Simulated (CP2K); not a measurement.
# C2H8O2Si (Si(OH)2Me2): PM6, part 2 of 2

CP2K 2026.2. The steps go on from the part before.

### 3 The distorted shape

File molecule.xyz:

```xyz
13

Si     0.376605     0.258809     0.187570
O      0.307295    -0.055037     1.827238
H      0.639023     0.518247     2.453364
O      1.815129     0.022590    -0.311639
H      2.448435    -0.694520    -0.202346
C     -0.487354     1.606214    -0.579148
H      0.148701     2.611787    -0.067781
H     -1.557509     1.696059     0.012521
H     -0.719879     1.549766    -1.352546
C     -0.568109    -1.730957    -0.359362
H     -1.613437    -1.664402     0.062037
H     -0.015398    -2.378809     0.055332
H     -0.553745    -1.833738    -1.405223
```

File run.inp:

```
&force_eval
  method Quickstep
  &dft
    charge 0
    multiplicity 1
    &qs
      method PM6
      eps_default 1.0E-10
      &se
        &coulomb
          cutoff [angstrom] 50
          rc_range [angstrom] 0
        &end coulomb
        &exchange
          cutoff [angstrom] 50
          rc_range [angstrom] 0
        &end exchange
      &end se
    &end qs
    &poisson
      periodic NONE
      poisson_solver ANALYTIC
    &end poisson
    &scf
      scf_guess ATOMIC
      eps_scf 1.0E-06
      max_scf 80
      added_mos 8
      &diagonalization
        algorithm STANDARD
      &end diagonalization
      &mixing
        method DIRECT_P_MIXING
        alpha 0.4
      &end mixing
    &end scf
    &print
      &moments
        periodic F
        reference COM
        max_moment 1
      &end moments
      &mo ON
        energies T
        occupation_numbers T
        ndigits 6
        &each
          qs_scf 0
        &end each
        add_last NUMERIC
      &end mo
      &hirshfeld OFF
      &end hirshfeld
    &end print
  &end dft
  &subsys
    &cell
      abc [angstrom] 12.1 13 11.9
      periodic NONE
    &end cell
    &topology
      coord_file_name molecule.xyz
      coord_file_format XYZ
      &center_coordinates
      &end center_coordinates
    &end topology
  &end subsys
  &print
    &forces ON
    &end forces
  &end print
&end force_eval

&global
  project_name run
  run_type ENERGY_FORCE
  print_level MEDIUM
&end global
```

Command:

```console
$ OMP_NUM_THREADS=1 cp2k.psmp -i run.inp -o run.out
```

The log of the run:

```text
CP2K| version string:                                       CP2K version 2026.2
 CP2K| Input file name                                                   run.inp

 GLOBAL| Basis set file name                                           BASIS_SET
 GLOBAL| Potential file name                                           POTENTIAL
 GLOBAL| Coordinate file name                                       molecule.xyz
 GLOBAL| Method name                                                        CP2K
 GLOBAL| Project name                                                        run
 GLOBAL| Run type                                                   ENERGY_FORCE
 GLOBAL| FFT library                                                       FFTW3
 GLOBAL| Diagonalization library                                       ScaLAPACK
 GLOBAL| Global print level                                               MEDIUM
 GLOBAL| Total number of message passing processes                             1
 GLOBAL| Number of threads for this process                                    1
 GLOBAL| CPU model name                                                  UNKNOWN

 CELL| Volume [angstrom^3]:                                          1871.870000
 CELL| Vector a [angstrom]:      12.100     0.000     0.000   |a| =    12.100000
 CELL| Vector b [angstrom]:       0.000    13.000     0.000   |b| =    13.000000
 CELL| Vector c [angstrom]:       0.000     0.000    11.900   |c| =    11.900000
 CELL| Angle (b,c), alpha [degree]:                                    90.000000
 CELL| Angle (a,c), beta  [degree]:                                    90.000000
 CELL| Angle (a,b), gamma [degree]:                                    90.000000
 CELL| Numerically orthorhombic:                                             YES
 CELL| Periodicity                                                          NONE

 GENERATE|  Preliminary Number of Bonds generated:                             0
 GENERATE|  Achieved consistency in connectivity generation.

                                   2008 - 2015

 SEMIEMPIRICAL|                             Coulomb Integral cutoff/taper values
 SEMIEMPIRICAL| Cutoff [a.u.]                                             94.486
 SEMIEMPIRICAL| Taper  [a.u.]                                             94.486
 SEMIEMPIRICAL| Range  [a.u.]                                              0.000

 SEMIEMPIRICAL|                            Exchange Integral cutoff/taper values
 SEMIEMPIRICAL| Cutoff [a.u.]                                             94.486
 SEMIEMPIRICAL| Taper  [a.u.]                                             94.486
 SEMIEMPIRICAL| Range  [a.u.]                                              0.000

 ATOMIC KIND INFORMATION

  1. Atomic kind: Si                                    Number of atoms:       1

     Orbital Basis Set                                            Silicon_STO-6G

       Number of orbital shell sets:                                           3
       Number of orbital shells:                                               3
       Number of primitive Cartesian functions:                               18
       Number of Cartesian basis functions:                                   10
       Number of spherical basis functions:                                    9
       Norm type:                                                              2

     AE Potential information for                                        Silicon
       Gaussian exponent of the core charge distribution:               1.623245
       Electronic configuration (s p d ...):                       2   2   0   0

  2. Atomic kind: O                                     Number of atoms:       2

     Orbital Basis Set                                             Oxygen_STO-6G

       Number of orbital shell sets:                                           2
       Number of orbital shells:                                               2
       Number of primitive Cartesian functions:                               12
       Number of Cartesian basis functions:                                    4
       Number of spherical basis functions:                                    4
       Norm type:                                                              2

     AE Potential information for                                         Oxygen
       Gaussian exponent of the core charge distribution:               3.753049
       Electronic configuration (s p d ...):                       2   4   0   0

  3. Atomic kind: H                                     Number of atoms:       8

     Orbital Basis Set                                           Hydrogen_STO-6G

       Number of orbital shell sets:                                           1
       Number of orbital shells:                                               1
       Number of primitive Cartesian functions:                                6
       Number of Cartesian basis functions:                                    1
       Number of spherical basis functions:                                    1
       Norm type:                                                              2

     AE Potential information for                                       Hydrogen
       Gaussian exponent of the core charge distribution:              12.500000
       Electronic configuration (s p d ...):                       1   0   0   0

  4. Atomic kind: C                                     Number of atoms:       2

     Orbital Basis Set                                             Carbon_STO-6G

       Number of orbital shell sets:                                           2
       Number of orbital shells:                                               2
       Number of primitive Cartesian functions:                               12
       Number of Cartesian basis functions:                                    4
       Number of spherical basis functions:                                    4
       Norm type:                                                              2

     AE Potential information for                                         Carbon
       Gaussian exponent of the core charge distribution:               3.373250
       Electronic configuration (s p d ...):                       2   2   0   0

 MOLECULE KIND INFORMATION

 All atoms are their own molecule, skipping detailed information

 TOTAL NUMBERS AND MAXIMUM NUMBERS

  Total number of            - Atomic kinds:                                   4
                             - Atoms:                                         13
                             - Shell sets:                                    19
                             - Shells:                                        19
                             - Primitive Cartesian functions:                114
                             - Cartesian basis functions:                     34
                             - Spherical basis functions:                     33

  Maximum angular momentum of the orbital basis functions:                     2

 MODULE QUICKSTEP: ATOMIC COORDINATES IN ANGSTROM

   Atom Kind Element         X             Y             Z       Z(eff)     Mass
      1    1 Si   14      6.009106      6.642320      5.613499   4.0000  28.0855
      2    2 O     8      5.939796      6.328474      7.253167   6.0000  15.9994
      3    3 H     1      6.271524      6.901758      7.879294   1.0000   1.0079
      4    2 O     8      7.447630      6.406101      5.114291   6.0000  15.9994
      5    3 H     1      8.080936      5.688991      5.223584   1.0000   1.0079
      6    4 C     6      5.145147      7.989725      4.846782   4.0000  12.0107
[... 5 lines of this table left out ...]
     12    3 H     1      5.617103      4.004702      5.481261   1.0000   1.0079
     13    3 H     1      5.078756      4.549773      4.020707   1.0000   1.0079

 SCF PARAMETERS         Density guess:                                    ATOMIC
                        --------------------------------------------------------
                        max_scf:                                              80
                        max_scf_history:                                       0
                        max_diis:                                              4
                        --------------------------------------------------------
                        eps_scf:                                        1.00E-06
                        eps_scf_history:                                0.00E+00
                        eps_diis:                                       1.00E-01
                        eps_eigval:                                     1.00E-05
                        --------------------------------------------------------
                        level_shift [a.u.]:                             0.000000
                        added MOs                                         8    0
                        --------------------------------------------------------
                        Mixing method:                           DIRECT_P_MIXING
                        --------------------------------------------------------
                        No outer SCF

 PW_GRID| Information for grid number                                          1
 PW_GRID| Cutoff [a.u.]                                                      1.0
 PW_GRID| spherical cutoff:                                                   NO
 PW_GRID|   Bounds   1             -6       5                Points:          12
 PW_GRID|   Bounds   2             -6       5                Points:          12
 PW_GRID|   Bounds   3             -6       5                Points:          12
 PW_GRID| Volume element (a.u.^3)   7.310         Volume (a.u.^3)     12632.0051
 PW_GRID| Grid span                                                    FULLSPACE

 POISSON| Solver                                                        ANALYTIC
 POISSON| Periodicity                                                       NONE

 Extrapolation method: initial_guess

 Number of electrons:                                                         32
 Number of occupied orbitals:                                                 16
 Number of molecular orbitals:                                                24

 Number of orbital functions:                                                 33
 Number of independent orbital functions:                                     33

 SCF WAVEFUNCTION OPTIMIZATION

  Step     Update method      Time    Convergence         Total energy    Change
  ------------------------------------------------------------------------------
     1 P_Mix/Diag. 0.40E+00    0.0     0.81696559       -28.7016464484 -2.87E+01
     2 P_Mix/Diag. 0.40E+00    0.0     0.49875052       -31.5116839258 -2.81E+00
     3 P_Mix/Diag. 0.40E+00    0.0     0.30210717       -33.5254406219 -2.01E+00
     4 P_Mix/Diag. 0.40E+00    0.0     0.18260580       -34.8652977181 -1.34E+00
     5 P_Mix/Diag. 0.40E+00    0.0     0.11029655       -35.7220038175 -8.57E-01
     6 P_Mix/Diag. 0.40E+00    0.0     0.06661161       -36.2575319885 -5.36E-01
     7 DIIS/Diag.  0.63E-02    0.0     0.11375732       -36.5878741545 -3.30E-01
     8 P_Mix/Diag. 0.40E+00    0.0     0.00466478       -37.1034808090 -5.16E-01
     9 DIIS/Diag.  0.33E-03    0.0     0.00501805       -37.1034941838 -1.34E-05
    10 DIIS/Diag.  0.56E-03    0.0     0.00126690       -37.1035319096 -3.77E-05
    11 DIIS/Diag.  0.74E-03    0.0     0.00062537       -37.1035273051  4.60E-06
    12 DIIS/Diag.  0.66E-03    0.0     0.00202834       -37.1035271901  1.15E-07
    13 DIIS/Diag.  0.99E-03    0.0     0.00628413       -37.1035155496  1.16E-05
    14 DIIS/Diag.  0.21E-04    0.0     0.00006310       -37.1035374266 -2.19E-05
    15 DIIS/Diag.  0.76E-05    0.0     0.00002676       -37.1035374407 -1.41E-08
    16 DIIS/Diag.  0.18E-05    0.0     0.00000448       -37.1035374422 -1.51E-09
    17 DIIS/Diag.  0.59E-06    0.0     0.00000211       -37.1035374422 -4.18E-11
    18 DIIS/Diag.  0.74E-07    0.0     0.00000035       -37.1035374423 -6.13E-12

  *** SCF run converged in    18 steps ***

  Core-core repulsion energy [eV]:                           2313.27782962346100
  Core Hamiltonian energy [eV]:                             -1688.82332508006994
  Two-electron integral energy [eV]:                        -3268.18620864143850
  Electronic energy [eV]:                                   -3322.91642940078918

  Total energy [eV]:                                        -1009.63859977732784

  Atomic reference energy [eV]:                              1005.82304075889647
  Heat of formation [kcal/mol]:                               -87.98888822131394

 MO| EIGENVALUES AND OCCUPATION NUMBERS
 MO|
 MO|  Index      Eigenvalue [a.u.]        Eigenvalue [eV]             Occupation
 MO|      1              -1.118498             -30.435868               2.000000
 MO|      2              -1.106143             -30.099679               2.000000
 MO|      3              -0.950147             -25.854804               2.000000
 MO|      4              -0.875183             -23.814949               2.000000
 MO|      5              -0.723360             -19.683627               2.000000
 MO|      6              -0.673825             -18.335719               2.000000
[... 16 lines of this table left out ...]
 MO|     23               0.136621               3.717639               0.000000
 MO|     24               0.154499               4.204119               0.000000
 MO| Sum:                                                              32.000000
 MO| E(Fermi):           -0.320238 a.u.         -8.714121 eV
 MO| Band gap:            0.331891 a.u.          9.031201 eV

 POPULATION ANALYSIS

  # Atom   Element   Kind        Atomic population                    Net charge
       1      Si        1                 3.526325                      0.473675
       2      O         2                 6.513471                     -0.513471
       4      O         2                 6.446547                     -0.446547
       3      H         3                 0.674815                      0.325185
       5      H         3                 0.626105                      0.373895
       7      H         3                 0.801717                      0.198283
[... 5 lines of this table left out ...]
       6      C         4                 4.613383                     -0.613383
      10      C         4                 4.585549                     -0.585549
 # Total charge                          32.000000                     -0.000000

 SE_DIPOLE| Dipole type                                             non-periodic
 SE_DIPOLE| Moment [a.u.]          -0.55341104      -0.87495211      -0.53518360
 SE_DIPOLE| Moment [Debye]         -1.40663043      -2.22390623      -1.36030091
 SE_DIPOLE| Derivative [a.u.]       0.00000000       0.00000000       0.00000000

 ENERGY| Total FORCE_EVAL ( QS ) energy [hartree]            -37.103537442255728

 FORCES| Atomic forces [hartree/bohr]
 FORCES|   Atom     x               y               z               |f|
 FORCES|      1 -5.91238489E-02 -1.09960717E-01  3.36109657E-03   1.24893097E-01
 FORCES|      2  1.76116833E-04  2.12026713E-02 -2.09119418E-02   2.97807588E-02
 FORCES|      3  1.18662457E-03 -7.21440118E-04  2.03040360E-02   2.03514725E-02
 FORCES|      4  3.66419401E-02 -1.53964451E-02 -4.58899979E-03   4.00092642E-02
 FORCES|      5  1.94523486E-03  1.34584974E-02 -7.61586780E-03   1.55857798E-02
 FORCES|      6  2.34303599E-02  7.58078777E-02  2.19777194E-01   2.33661788E-01
[... 6 lines of this table left out ...]
 FORCES|     13 -3.05043038E-03  4.06295932E-03 -1.65203138E-02   1.72839096E-02
 FORCES| Sum    -2.08166817E-16  4.44089210E-16  5.82867088E-16
 FORCES| Total atomic force                                       7.61762885E-16

 MEMORY| Estimated peak process memory [MiB]                                 139

 -------------------------------------------------------------------------------
 ----                             MULTIGRID INFO                            ----
 -------------------------------------------------------------------------------
 total grid count     :          2352              cutoff [a.u.]            1.00

 -------------------------------------------------------------------------------
 -                                                                             -
 -                                T I M I N G                                  -
 -                                                                             -
 -------------------------------------------------------------------------------
 SUBROUTINE                       CALLS  ASD         SELF TIME        TOTAL TIME
                                MAXIMUM       AVERAGE  MAXIMUM  AVERAGE  MAXIMUM
 CP2K                                 1  1.0    0.002    0.002    0.035    0.035
 qs_forces                            1  2.0    0.000    0.000    0.028    0.028
 qs_energies                          1  3.0    0.000    0.000    0.026    0.026
 scf_env_do_scf                       1  4.0    0.000    0.000    0.024    0.024
 scf_env_do_scf_inner_loop           18  5.0    0.001    0.001    0.024    0.024
 qs_scf_new_mos                      18  6.0    0.000    0.000    0.016    0.016
 calculate_dm_sparse                 18  7.0    0.000    0.000    0.009    0.009
 cp_dbcsr_plus_fm_fm_t               18  8.0    0.000    0.000    0.009    0.009
 rebuild_ks_matrix                   19  6.8    0.000    0.000    0.007    0.007
 build_se_fock_matrix                19  7.8    0.000    0.000    0.007    0.007
 dbcsr_multiply_generic              18  9.0    0.000    0.000    0.007    0.007
 qs_ks_update_qs_env                 18  6.0    0.000    0.000    0.006    0.006
 build_fock_matrix_coulomb           19  8.8    0.002    0.002    0.005    0.005
 make_m2s                            36 10.0    0.000    0.000    0.003    0.003
 eigensolver_simple                  18  7.0    0.001    0.001    0.003    0.003
 -------------------------------------------------------------------------------

 -------------------------------------------------------------------------------
```

Run time: 0.24 s. Hardware: 1 thread of Arm Neoverse V2, shared host.

### 4 Results

This closing draws on all 2 parts.

Level: PM6.

```
                                                  quantity            value
                                 first shape: total energy     -37.23086 Eh
                                first shape: dipole moment           0.88 D
                                  first shape: HOMO energy         -9.99 eV
                                  first shape: LUMO energy          1.21 eV
                                first shape: HOMO–LUMO gap         11.20 eV
    first shape: heat of formation at this unrelaxed shape  -167.9 kcal/mol
                     first shape: largest force on an atom       2.211 eV/Å
                             distorted shape: total energy     -37.10354 Eh
                            distorted shape: dipole moment           2.96 D
                              distorted shape: HOMO energy         -8.71 eV
                              distorted shape: LUMO energy          0.32 eV
                            distorted shape: HOMO–LUMO gap          9.03 eV
distorted shape: heat of formation at this unrelaxed shape   -88.0 kcal/mol
                 distorted shape: largest force on an atom      12.015 eV/Å
                    energy change with the atoms displaced         3.465 eV
```

In words: With the atoms displaced the energy rises by 3.46 eV (334 kJ/mol). The first shape isn't relaxed at this level, so the change isn't measured from a minimum. The largest force (first shape) is 2.21 eV/Å: the shape isn't a stationary point for this species at this level.
